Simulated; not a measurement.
# SiBi3: one candidate of a structure search

The task: take a trial cell of SiBi3 to zero force and stress.

Program: an electronic-structure code. Level of theory: DFT PBE, scalar-relativistic, plane waves, PAW. These are calculated values, not measurements.

## Step 1: The structure to begin with

The structure is cubic, space group Im-3m (No. 229). The conventional cell has a = 6.054 Å, b = 6.054 Å, c = 6.054 Å, α = 90.00°, β = 90.00°, γ = 90.00°. Si (site symmetry m-3m) is surrounded by 6 Bi at 3.03 Å. Bi (site symmetry 4/mmm) is surrounded by 2 Si at 3.03 Å and 4 Bi at 3.03 Å.

Structure file:

```
Si Bi
1.0
    -3.02713    3.02713    3.02713
     3.02713   -3.02713    3.02713
     3.02713    3.02713   -3.02713
Si Bi
1 3
Cartesian
  0.0000 0.0000 0.0000
  3.0271 0.0000 0.0000
  0.0000 3.0271 0.0000
  0.0000 0.0000 3.0271
```

Recipe of the guess: random cell by space group and Wyckoff sites (Im-3m, No. 229). The dimensions are guesses.

## Step 2: A first look at the guess

input.yaml

```yaml
crystal:
  lattice:
    - [-3.02712668, 3.02712668, 3.02712668]
    - [3.02712668, -3.02712668, 3.02712668]
    - [3.02712668, 3.02712668, -3.02712668]
  atoms:
    - { symbol: Si, position: [0.0, 0.0, 0.0] }
    - { symbol: Bi, position: [0.0, 0.5, 0.5] }
    - { symbol: Bi, position: [0.5, 0.0, 0.5] }
    - { symbol: Bi, position: [0.5, 0.5, 0.0] }
basis:
  ecutwfc: 420
kpoints:
  mp_grid: { grid: [4, 4, 4] }
hamiltonian:
  xc: pbe
scf:
  occupations: { method: gaussian, width: 0.1 }
  lower_state_search: "off"
output:
  forces: true
  stress: true
  eigenvalues: true
```

Launch:

```
dft run input.yaml --threads 1 --pin off --max-ram 2560MiB --backend cpu --events-out ev --progress --plain --runs-dir out
```

The program printed, cut to the lines that bear on the results:

```text
[...]
SCF converged after 6 iterations
Free energy (F): -37823.774652 eV
[...]
E sigma→0 (E₀):  -37823.766686 eV
Entropy (-TS):   -0.015931 eV (-3.983 meV/atom)
Fermi energy:    11.177301 eV
[...]
--- Forces (eV/Å), atoms counted from 1 ---
  atom   1  Si    -0.00000000     0.00000000    -0.00000000
  atom   2  Bi     0.00000000    -0.00000000    -0.00000000
  atom   3  Bi     0.00000000    -0.00000000    -0.00000000
  atom   4  Bi     0.00000000    -0.00000000     0.00000000
[...]
--- Stress (GPa, compression-positive) ---
        6.770272      -0.000000      -0.000000
       -0.000000       6.770272      -0.000000
        0.000000       0.000000       6.770272
  P = ⅓ Tr σ = 6.7703 GPa (67.703 kbar)
--- Band table (eV; the first three rows and the last of 8) ---
[...]
```

Run time: 3 s. Hardware: 1 thread of Intel Xeon Platinum 8259CL at 2.50GHz (Skylake/Cascade Lake), shared host; peak memory 0.37 GiB.

From the probe: pressure 6.8 GPa, largest force 0.00 eV/Å, gap on this mesh none (metal). A guess like this is first relaxed loosely on the coarse mesh.

## Step 3: A loose first relaxation

input.yaml: that of step 2 with these lines changed.

```diff
@@ -23 +23,6 @@
   eigenvalues: true
+relax:
+  adjacent_minimum: "off"
+  f_tol: 0.04
+  max_steps: 70
+  cell: { stress_tol: 0.4 }
```

Launch:

```
dft run input.yaml --threads 1 --pin off --max-ram 2560MiB --backend cpu --events-out ev --progress --plain --runs-dir out
```

The program printed:

```text
Warning: RAYON_NUM_THREADS=1 ignored (pool sized by the plan → 1); use --threads N
Engine: dft, x86_64-unknown-linux-gnu
Pseudopotentials: kind: paw
Pseudopotential: Si, paw, valence charge 4, recommended cutoff 420 eV (normal), Si.paw
Pseudopotential: Bi, paw, valence charge 15, recommended cutoff 420 eV (normal), Bi.paw
Functional definition: PBE
  parameter kappa = 0.804
  parameter beta = 0.06672455060314922
  exchange = pbe_x(kappa = kappa, mu = beta*pi^2/3)
  correlation = pbe_c(beta = beta)
Crystal: 4 atoms, lattice volume = 110.956 Å³
Basis set: ecut = 420 eV, 2171 PW (Γ), exchange–correlation on 72×72×72 points (8 copies of the dense FFT grid, shifted against one another)
Bands: 30, of which v1, the nominal top of the filled ones, is band 25 counted from 1 (24 counted from 0)
Symmetry: 48 space group operations
Space group: Im-3m (ITA 229), of the structure as read, at distance tolerance 4.8e-5 Å
k-points: 8 of 64
Non-local potential: Si, projectors of the file, l = 0: 2, l = 1: 2, l = 2: 2
Non-local potential: Bi, projectors of the file, l = 0: 2, l = 1: 2, l = 2: 2, l = 3: 2
PAW form: soft (Blöchl's): semilocal exchange-correlation on the pseudo side does not see the compensation charge
PAW one-centre angular grid: Si, 110 points (default); XC on 64 Gauss nodes
PAW one-centre angular grid: Bi, 590 points (default); XC on 64 Gauss nodes
Initial density: superposition of atomic densities (neutral atoms: chi_scale 0, normalization atom), corrected by the library's trained network
Initial wavefunctions: pseudopotential atomic-orbital guess
Functional: x = pbe(κ = 0.804, μ = 0.2195149727645171), c = pbe(β = 0.06672455060314922)
SCF iter   1: F=—  HF=-37823.774653 eV  |F-HF|=—  |Δ(HF+E_count)|=         —  Δρ=1.48e-3  dr2=7.58e-3  ethr=1.77e-3  ⟨swp⟩=6.2  Hψ=1047  notcnv=0
preconditioner: auto → Resta (q_TF=auto, 2.381 Å⁻¹)  ε∞=2.7  [insulator: Δε(μ)=0.163 eV  Ē_g=18.927 eV  σ=0.100 eV  W_gap=0.56  n_scr=18 (ndim 8)  ℏωp=24.7 eV  f_vac=0.000  D(μ)=3.37/eV (n_scr^D=18)  ε∞_Penn≈2.7]
SCF iter   2: F=—  HF=-37823.774597 eV  |F-HF|=—  |Δ(HF+E_count)|=   5.62e-5  Δρ=4.57e-4  dr2=2.57e-4  ethr=1.55e-5  ⟨swp⟩=2.0  Hψ=368  notcnv=0
SCF iter   3: F=—  HF=-37823.774683 eV  |F-HF|=—  |Δ(HF+E_count)|=   8.60e-5  Δρ=2.30e-4  dr2=6.10e-5  ethr=5.25e-7  ⟨swp⟩=2.8  Hψ=419  notcnv=0
SCF iter   4: F=—  HF=-37823.774651 eV  |F-HF|=—  |Δ(HF+E_count)|=   3.22e-5  Δρ=4.04e-5  dr2=2.09e-6  ethr=1.24e-7  ⟨swp⟩=2.0  Hψ=305  notcnv=0
iter 5 did not close the SCF: its close was put off for the readings that it lacked (scf_convergence_deferred on its scf_iter line)
SCF iter   5: F=-37823.774652 eV  HF=-37823.774652 eV  |F-HF|=6.72e-8  |Δ(HF+E_count)|=   9.46e-7  Δρ=9.70e-6  dr2=8.19e-8  ethr=4.26e-9  ⟨swp⟩=2.0  Hψ=309  notcnv=0
SCF iter   6: F=-37823.774652 eV  HF=-37823.774652 eV  |F-HF|=4.78e-9  |Δ(HF+E_count)|=   8.61e-8  Δρ=3.13e-6  dr2=7.65e-9  ethr=1.67e-10  ⟨swp⟩=6.8  Hψ=1184  notcnv=0
SCF 1 converged in 6 iterations: F = -37823.774652 eV  dr2 = 7.65e-9
relax step   1: F+E_penalty+E_count = -37823.77465173 eV  Δ(F+E_penalty+E_count) = +0.000e0 eV  max|allowed force component| = 4.728e-29 eV/Å  Δτ_max = 0.0000 Å  P = +6.770 GPa  Ω = 110.956 Å³  (6 SCF iters, dr2 threshold 1.00e-7 eV, accepted)
Crystal: 4 atoms, lattice volume = 127.988 Å³
Basis set: ecut = 420 eV, 2491 PW (Γ), exchange–correlation on 72×72×72 points (8 copies of the dense FFT grid, shifted against one another)
Initial density: handed on by an earlier stage of this run
Initial wavefunctions: those handed on with the density
iter 1 solved again at ethr=7.18e-5 eV; its pass at ethr=3.10e-3 eV (dr2=3.52e-2 eV) is discarded
SCF iter   1: F=—  HF=-37823.995302 eV  |F-HF|=—  |Δ(HF+E_count)|=         —  Δρ=3.30e-3  dr2=3.71e-2  ethr=7.18e-5  ⟨swp⟩=1.2  Hψ=1584  notcnv=0
preconditioner: auto → Resta (q_TF=auto, 2.325 Å⁻¹)  ε∞=4.4  [insulator: Δε(μ)=0.164 eV  Ē_g=7.747 eV  σ=0.100 eV  W_gap=0.53  n_scr=18 (ndim 8)  ℏωp=14.3 eV  f_vac=0.001  D(μ)=3.78/eV (n_scr^D=18)  ε∞_Penn≈4.4]
SCF iter   2: F=—  HF=-37823.989949 eV  |F-HF|=—  |Δ(HF+E_count)|=   5.35e-3  Δρ=1.73e-3  dr2=5.77e-3  ethr=7.18e-5  ⟨swp⟩=1.9  Hψ=266  notcnv=0
SCF iter   3: F=—  HF=-37823.990719 eV  |F-HF|=—  |Δ(HF+E_count)|=   7.70e-4  Δρ=7.74e-4  dr2=1.10e-3  ethr=1.18e-5  ⟨swp⟩=1.2  Hψ=242  notcnv=0
SCF iter   4: F=—  HF=-37823.991244 eV  |F-HF|=—  |Δ(HF+E_count)|=   5.25e-4  Δρ=1.28e-4  dr2=3.02e-5  ethr=2.25e-6  ⟨swp⟩=2.0  Hψ=277  notcnv=0
SCF iter   5: F=—  HF=-37823.991270 eV  |F-HF|=—  |Δ(HF+E_count)|=   2.67e-5  Δρ=4.09e-5  dr2=1.59e-6  ethr=6.17e-8  ⟨swp⟩=2.0  Hψ=440  notcnv=0
SCF iter   6: F=-37823.991272 eV  HF=-37823.991272 eV  |F-HF|=1.50e-7  |Δ(HF+E_count)|=   1.55e-6  Δρ=1.09e-5  dr2=1.10e-7  ethr=8.16e-10  ⟨swp⟩=7.5  Hψ=1060  notcnv=0
SCF 2 converged in 6 iterations: F = -37823.991272 eV  dr2 = 1.10e-7
relax step   2: F+E_penalty+E_count = -37823.99127193 eV  Δ(F+E_penalty+E_count) = -2.166e-1 eV  max|allowed force component| = 4.482e-29 eV/Å  Δτ_max = 0.0000 Å  P = -1.547 GPa  Ω = 127.988 Å³  energy of the carried Pulay correction = -3.322e-3 eV  (6 SCF iters, dr2 threshold 4.00e-7 eV, accepted)
Crystal: 4 atoms, lattice volume = 124.435 Å³
iter 1 solved again at ethr=2.63e-6 eV; its pass at ethr=3.10e-3 eV (dr2=1.29e-3 eV) is discarded
SCF iter   1: F=—  HF=-37824.013063 eV  |F-HF|=—  |Δ(HF+E_count)|=         —  Δρ=6.36e-4  dr2=1.32e-3  ethr=2.63e-6  ⟨swp⟩=3.0  Hψ=1506  notcnv=0
preconditioner: auto → Resta (q_TF=auto, 2.336 Å⁻¹)  ε∞=2.6  [insulator: Δε(μ)=0.197 eV  Ē_g=18.505 eV  σ=0.100 eV  W_gap=0.55  n_scr=18 (ndim 8)  ℏωp=23.3 eV  f_vac=0.000  D(μ)=3.41/eV (n_scr^D=18)  ε∞_Penn≈2.6]
SCF iter   2: F=—  HF=-37824.012851 eV  |F-HF|=—  |Δ(HF+E_count)|=   2.12e-4  Δρ=3.12e-4  dr2=1.52e-4  ethr=2.63e-6  ⟨swp⟩=2.0  Hψ=289  notcnv=0
SCF iter   3: F=—  HF=-37824.012818 eV  |F-HF|=—  |Δ(HF+E_count)|=   3.35e-5  Δρ=1.69e-4  dr2=4.74e-5  ethr=3.10e-7  ⟨swp⟩=1.0  Hψ=240  notcnv=0
SCF iter   4: F=—  HF=-37824.012831 eV  |F-HF|=—  |Δ(HF+E_count)|=   1.30e-5  Δρ=3.05e-5  dr2=1.23e-6  ethr=9.67e-8  ⟨swp⟩=2.1  Hψ=290  notcnv=0
SCF iter   5: F=-37824.012831 eV  HF=-37824.012831 eV  |F-HF|=9.56e-8  |Δ(HF+E_count)|=   4.56e-8  Δρ=6.78e-6  dr2=6.08e-8  ethr=8.16e-10  ⟨swp⟩=7.1  Hψ=1152  notcnv=0
SCF 3 converged in 5 iterations: F = -37824.012831 eV  dr2 = 6.08e-8
relax step   3: F+E_penalty+E_count = -37824.01283081 eV  Δ(F+E_penalty+E_count) = -2.156e-2 eV  max|allowed force component| = 1.011e-28 eV/Å  Δτ_max = 0.0000 Å  P = -0.307 GPa  Ω = 124.435 Å³  energy of the carried Pulay correction = -2.668e-3 eV  (5 SCF iters, dr2 threshold 4.00e-7 eV, accepted)
Basis set: ecut = 420 eV, 2491 PW (Γ), exchange–correlation on 80×80×80 points (8 copies of the dense FFT grid, shifted against one another)
Initial wavefunctions: pseudopotential atomic-orbital guess (no wavefunctions were taken with the density)
iter 1 solved again at ethr=6.35e-8 eV; its pass at ethr=3.10e-3 eV (dr2=3.11e-5 eV) is discarded
SCF iter   1: F=—  HF=-37824.009737 eV  |F-HF|=—  |Δ(HF+E_count)|=         —  Δρ=6.70e-4  dr2=1.58e-5  ethr=6.35e-8  ⟨swp⟩=4.0  Hψ=1816  notcnv=0
preconditioner: auto → Resta (q_TF=auto, 2.336 Å⁻¹)  ε∞=2.6  [insulator: Δε(μ)=0.195 eV  Ē_g=18.512 eV  σ=0.100 eV  W_gap=0.55  n_scr=18 (ndim 8)  ℏωp=23.3 eV  f_vac=0.000  D(μ)=3.47/eV (n_scr^D=18)  ε∞_Penn≈2.6]
SCF iter   2: F=—  HF=-37824.013914 eV  |F-HF|=—  |Δ(HF+E_count)|=   4.18e-3  Δρ=3.37e-4  dr2=3.69e-6  ethr=3.22e-8  ⟨swp⟩=2.0  Hψ=307  notcnv=0
SCF iter   3: F=—  HF=-37824.015315 eV  |F-HF|=—  |Δ(HF+E_count)|=   1.40e-3  Δρ=2.35e-5  dr2=2.05e-7  ethr=7.53e-9  ⟨swp⟩=2.0  Hψ=297  notcnv=0
SCF iter   4: F=—  HF=-37824.015321 eV  |F-HF|=—  |Δ(HF+E_count)|=   5.90e-6  Δρ=3.16e-6  dr2=5.00e-9  ethr=4.18e-10  ⟨swp⟩=2.0  Hψ=306  notcnv=0
SCF iter   5: F=-37824.015321 eV  HF=-37824.015321 eV  |F-HF|=5.82e-11  |Δ(HF+E_count)|=   8.18e-8  Δρ=5.44e-7  dr2=4.32e-10  ethr=5.22e-12  ⟨swp⟩=5.6  Hψ=896  notcnv=0
SCF 4 converged in 5 iterations: F = -37824.015321 eV  dr2 = 4.32e-10
relax step   4: F+E_penalty+E_count = -37824.01532102 eV  Δ(F+E_penalty+E_count) = -2.490e-3 eV  max|allowed force component| = 7.575e-29 eV/Å  Δτ_max = 0.0000 Å  P = -0.310 GPa  Ω = 124.435 Å³  stress off target by 3.10e-1 GPa  SCF on the basis re-selected at this cell (its energy is not comparable with the rows above)  (5 SCF iters)
basis re-selected at this cell: Δ(F+E_penalty+E_count) = -2.490e-3 eV, ΔP = -0.003 GPa vs the last step (what re-selecting the basis moved, of the pressure what is left beyond the Pulay correction that the steps carried, after the strain that the cell walked since its last selection, with what the two solves' SCF thresholds leave and, on support functions, any second-order correction that the steps lacked; it is no measure of the basis error at this ecutwfc). The dense FFT grid was sized anew with the basis: this SCF ran on 40×40×40 points, the steps before it on 36×36×36, so part of this shift can come from that change (see relax.cell in the input reference). This SCF's stress stands 3.10e-1 GPa from its target on what of the cell is left free (relax.cell.stress_tol is 4.00e-1 GPa) and its largest allowed force component is 7.57e-29 eV/Å (relax.f_tol is 4.00e-2 eV/Å): within both
SCF converged after 5 iterations
Free energy (F): -37824.015321 eV
Harris-Foulkes:  -37824.015321 eV  (|F-HF|=5.82e-11)
Internal energy: -37823.997936 eV  (E = F + TS)
E sigma→0 (E₀):  -37824.006629 eV
Entropy (-TS):   -0.017385 eV (-4.346 meV/atom)
Fermi energy:    9.330415 eV
--- Per-component energies (eV) ---
  E_band       = -326.984822
  E_kinetic    = 942.765298
  E_local      = -4875.522758  (includes V_loc(G=0)·N_el)
  E_nonlocal   = 1704.792292
  E_hartree    = 1618.973628
  E_xc         = -506.695698
  E_vxc        = -476.440100  (∫ρ·V_xc dr)
  E_paw        = -32501.959834  (= ΣΔE_a)
  E_vpaw       = -860.525903  (= ΣTr[D̂ρ^β])
  E_aug_tail   = -0.001282  (compensation charges beyond the density's cutoff)
  E_ewald      = -4206.349582
  E_smearing   = -0.017385  (= −TS)
  E_closure    = 0.000000  (closes the sum)
  Σ components = -37824.015321   (vs F -37824.015321, Δ=0.00e0)
--- Forces (eV/Å), atoms counted from 1 ---
  atom   1  Si     0.00000000    -0.00000000     0.00000000
  atom   2  Bi     0.00000000    -0.00000000     0.00000000
  atom   3  Bi     0.00000000     0.00000000    -0.00000000
  atom   4  Bi     0.00000000     0.00000000     0.00000000
  max |Σ_I F_I| component: 2.38e-28 eV/Å
--- Stress (GPa, compression-positive) ---
       -0.310084      -0.000000       0.000000
       -0.000000      -0.310084       0.000000
        0.000000       0.000000      -0.310084
  P = ⅓ Tr σ = -0.3101 GPa (-3.101 kbar)
--- Band table (eV; the first three rows and the last of 8) ---
  k-point 0: bands = ["-13.6950", "-13.6950", "-13.5268", "-13.5268", "-13.5268", "-13.5051", "-13.3877", "-13.3877", "-13.3877", "-13.3372", "-13.3372", "-13.3372", "-13.2873", "-13.2873", "-13.1746", "-3.6865", "0.1942", "0.1942", "3.5465", "6.0283", "6.0283", "6.0283", "6.7638", "6.7638", "6.7638", "12.0803", "12.0803", "12.0803", "12.9686", "12.9686"]
  k-point 1: bands = ["-13.6776", "-13.6270", "-13.5127", "-13.5109", "-13.4983", "-13.4813", "-13.3928", "-13.3928", "-13.3920", "-13.3617", "-13.3472", "-13.3465", "-13.3236", "-13.3119", "-13.2267", "-3.3035", "-0.6159", "-0.0564", "2.8827", "5.8157", "6.5492", "6.8656", "6.9494", "7.7279", "7.9410", "11.0020", "11.0534", "13.0749", "13.1109", "13.4568"]
  k-point 2: bands = ["-13.6609", "-13.4951", "-13.4905", "-13.4802", "-13.4463", "-13.4373", "-13.4120", "-13.4098", "-13.4047", "-13.4037", "-13.4024", "-13.3965", "-13.3566", "-13.3545", "-13.2568", "-2.4972", "-1.7809", "-0.2691", "2.4129", "5.6295", "6.3650", "8.4184", "8.6498", "8.7029", "8.7793", "10.4964", "10.6700", "10.8837", "11.0505", "14.3616"]
  k-point 7: bands = ["-13.7540", "-13.5601", "-13.5601", "-13.5168", "-13.5168", "-13.5168", "-13.4002", "-13.4002", "-13.4002", "-13.3318", "-13.3318", "-13.3318", "-13.3266", "-13.2271", "-13.2271", "-2.0525", "-2.0525", "0.1287", "4.3103", "4.3342", "4.3342", "4.3342", "8.3287", "8.3287", "8.3287", "14.6919", "14.6919", "14.6919", "14.7679", "14.7679"]
--- Relaxed structure (3 steps of the walk, 3 accepted, 1 SCFs on fresh bases) ---
  F+E_penalty+E_count = -37824.01532102 eV   max|allowed force component| = 7.575e-29 eV/Å   (the final SCF, on the basis selected at the relaxed cell)
  cell:  # Å, volume = 124.4354 Å³
    - [-3.1450532066069212, 3.1450532066069217, 3.1450532066069217]
    - [3.1450532066069212, -3.1450532066069217, 3.1450532066069217]
    - [3.1450532066069212, 3.1450532066069217, -3.1450532066069217]
  atoms:
    - { symbol: Si, position: [1.723106039968772e-35, -4.241491790761262e-35, -2.783478987731961e-35] }
    - { symbol: Bi, position: [4.669762241445414e-35, 0.5, 0.5] }
    - { symbol: Bi, position: [0.49999999999999994, 2.949813401082006e-34, 0.49999999999999994] }
    - { symbol: Bi, position: [0.49999999999999994, 0.49999999999999994, -1.734097838729093e-34] }
```

Run time: 12 s. Hardware: 1 thread of Intel Xeon Platinum 8259CL at 2.50GHz (Skylake/Cascade Lake), shared host; peak memory 0.41 GiB.

The steps of the relaxation:

```
step  E - E(step 1) (eV/cell)  largest force component (eV/Å)  pressure (GPa)  volume (Å³)
   1                   0.0000                          0.0000            6.77       110.96
   2                  -0.2166                          0.0000           -1.55       127.99
   3                  -0.2382                          0.0000           -0.31       124.44
   4                  -0.2407                          0.0000           -0.31       124.44
```

Step 1 is the start. Step 4 repeats the geometry before it on a plane-wave basis chosen anew for that cell, so its energy need not be comparable with the rows above.

Lengths and angles in the start's conventional setting:

|  | before | after | change |
| --- | --- | --- | --- |
| a (Å) | 6.054 | 6.290 | +3.9 % |
| b (Å) | 6.054 | 6.290 | +3.9 % |
| c (Å) | 6.054 | 6.290 | +3.9 % |
| volume (Å³/atom) | 27.74 | 31.11 | +12.1 % |
| shortest distance (Å) | 3.027 | 3.145 | +3.9 % |
| space group (0.01 Å) | Im-3m | Im-3m | same |

The run keeps the 48 symmetry operations of the start, so it could not have lowered the symmetry.

## Step 4: Final relaxation

The end of the coarse run is made exact in the group found at a tolerance of 0.06 Å and reduced to its primitive cell.

input.yaml

```yaml
crystal:
  lattice:
    - [-3.1450532066, 3.1450532066, 3.1450532066]
    - [3.1450532066, -3.1450532066, 3.1450532066]
    - [3.1450532066, 3.1450532066, -3.1450532066]
  atoms:
    - { symbol: Si, position: [0.0, 0.0, 0.0] }
    - { symbol: Bi, position: [0.0, 0.5, 0.5] }
    - { symbol: Bi, position: [0.5, 0.0, 0.5] }
    - { symbol: Bi, position: [0.5, 0.5, 0.0] }
basis:
  ecutwfc: 420
kpoints:
  mp_grid: { grid: [10, 10, 10] }
hamiltonian:
  xc: pbe
scf:
  occupations: { method: gaussian, width: 0.1 }
output:
  forces: true
  stress: true
  eigenvalues: true
relax:
  adjacent_minimum: "off"
  f_tol: 0.01
  max_steps: 80
  cell: { stress_tol: 0.05 }
```

Launch:

```
dft run input.yaml --threads 1 --pin off --max-ram 2560MiB --backend cpu --events-out ev --progress --plain --runs-dir out
```

The program printed, cut to the lines that bear on the results:

```text
Warning: RAYON_NUM_THREADS=1 ignored (pool sized by the plan → 1); use --threads N
[...]
[... 4 set-up lines as earlier in the session ...]
[...]
Crystal: 4 atoms, lattice volume = 124.435 Å³
Basis set: ecut = 420 eV, 2491 PW (Γ), exchange–correlation on 80×80×80 points (8 copies of the dense FFT grid, shifted against one another)
Bands: 30, of which v1, the nominal top of the filled ones, is band 25 counted from 1 (24 counted from 0)
[... 1 set-up line as earlier in the session ...]
Space group: Im-3m (ITA 229), of the structure as read, at distance tolerance 5.0e-5 Å
k-points: 47 of 1000
[...]
SCF iter   1: F=—  HF=-37824.073374 eV  |F-HF|=—  |Δ(HF+E_count)|=         —  Δρ=1.06e-3  dr2=3.71e-3  ethr=1.77e-3  ⟨swp⟩=6.3  Hψ=6182  notcnv=0
[...]
--- Stress (GPa, compression-positive) ---
       -0.003092      -0.000000      -0.000000
        0.000000      -0.003092       0.000000
        0.000000       0.000000      -0.003092
  P = ⅓ Tr σ = -0.0031 GPa (-0.031 kbar)
--- Band table (eV; the first three rows and the last of 47) ---
[...]
--- Relaxed structure (3 steps of the walk, 3 accepted, 1 SCFs on fresh bases) ---
  F+E_penalty+E_count = -37824.07435206 eV   max|allowed force component| = 4.884e-29 eV/Å   (the final SCF, on the basis selected at the relaxed cell)
  cell:  # Å, volume = 123.4417 Å³
    - [-3.1366593343590137, 3.1366593343590137, 3.1366593343590137]
    - [3.1366593343590137, -3.1366593343590137, 3.1366593343590137]
    - [3.1366593343590137, 3.1366593343590137, -3.1366593343590137]
  atoms:
    - { symbol: Si, position: [-1.1561635432135284e-36, 4.704389588062851e-36, 4.1063739623809414e-36] }
    - { symbol: Bi, position: [-1.8863707423779503e-35, 0.5, 0.5] }
    - { symbol: Bi, position: [0.5, 1.0983923004330333e-35, 0.5] }
    - { symbol: Bi, position: [0.5, 0.5, 3.397773046654479e-35] }
```

Wall time 55 s (1 thread of Intel Xeon Platinum 8259CL at 2.50GHz (Skylake/Cascade Lake), shared host); peak memory 0.5 GiB.

The steps of the relaxation:

```
step  energy from step 1 (eV/cell)  largest force component (eV/Å)  pressure (GPa)  volume (Å³)
   1                        0.0000                          0.0000           -0.39       124.44
   2                       -0.0011                          0.0000            0.22       122.89
   3                       -0.0014                          0.0000            0.00       123.44
   4                       -0.0013                          0.0000            0.00       123.44
```

Step 1 is the start. Step 4 repeats the geometry before it on a plane-wave basis chosen anew for that cell, so its energy need not be comparable with the rows above.

Lengths and angles in the start's conventional setting:

|  | before | after | change |
| --- | --- | --- | --- |
| a (Å) | 6.290 | 6.273 | -0.3 % |
| b (Å) | 6.290 | 6.273 | -0.3 % |
| c (Å) | 6.290 | 6.273 | -0.3 % |
| volume (Å³/atom) | 31.11 | 30.86 | -0.8 % |
| shortest distance (Å) | 3.145 | 3.137 | -0.3 % |
| space group (0.01 Å) | Im-3m | Im-3m | same |

Forces and stress were held to the start's 48 operations: a distortion of lower symmetry was not tested.

## Step 5: What came out

```
                              quantity                                                                      value
symmetry at the end (tolerance 0.05 Å)                                                space group Im-3m (No. 229)
                     conventional cell  a = 6.273 Å, b = 6.273 Å, c = 6.273 Å, α = 90.00°, β = 90.00°, γ = 90.00°
                                volume                                                              30.86 Å³/atom
              energy over the elements                                                              +0.35 eV/atom
                       gap on the mesh                                                               none (metal)
```

The space group Im-3m (No. 229) is kept, and the volume per atom grows by 11.3 % from the first guess. The formation energy is positive, so the separate elements lie lower. No finished test with a distortion of lower symmetry is shown, so the end may be a saddle point. Spin-orbit coupling is left out for Bi.
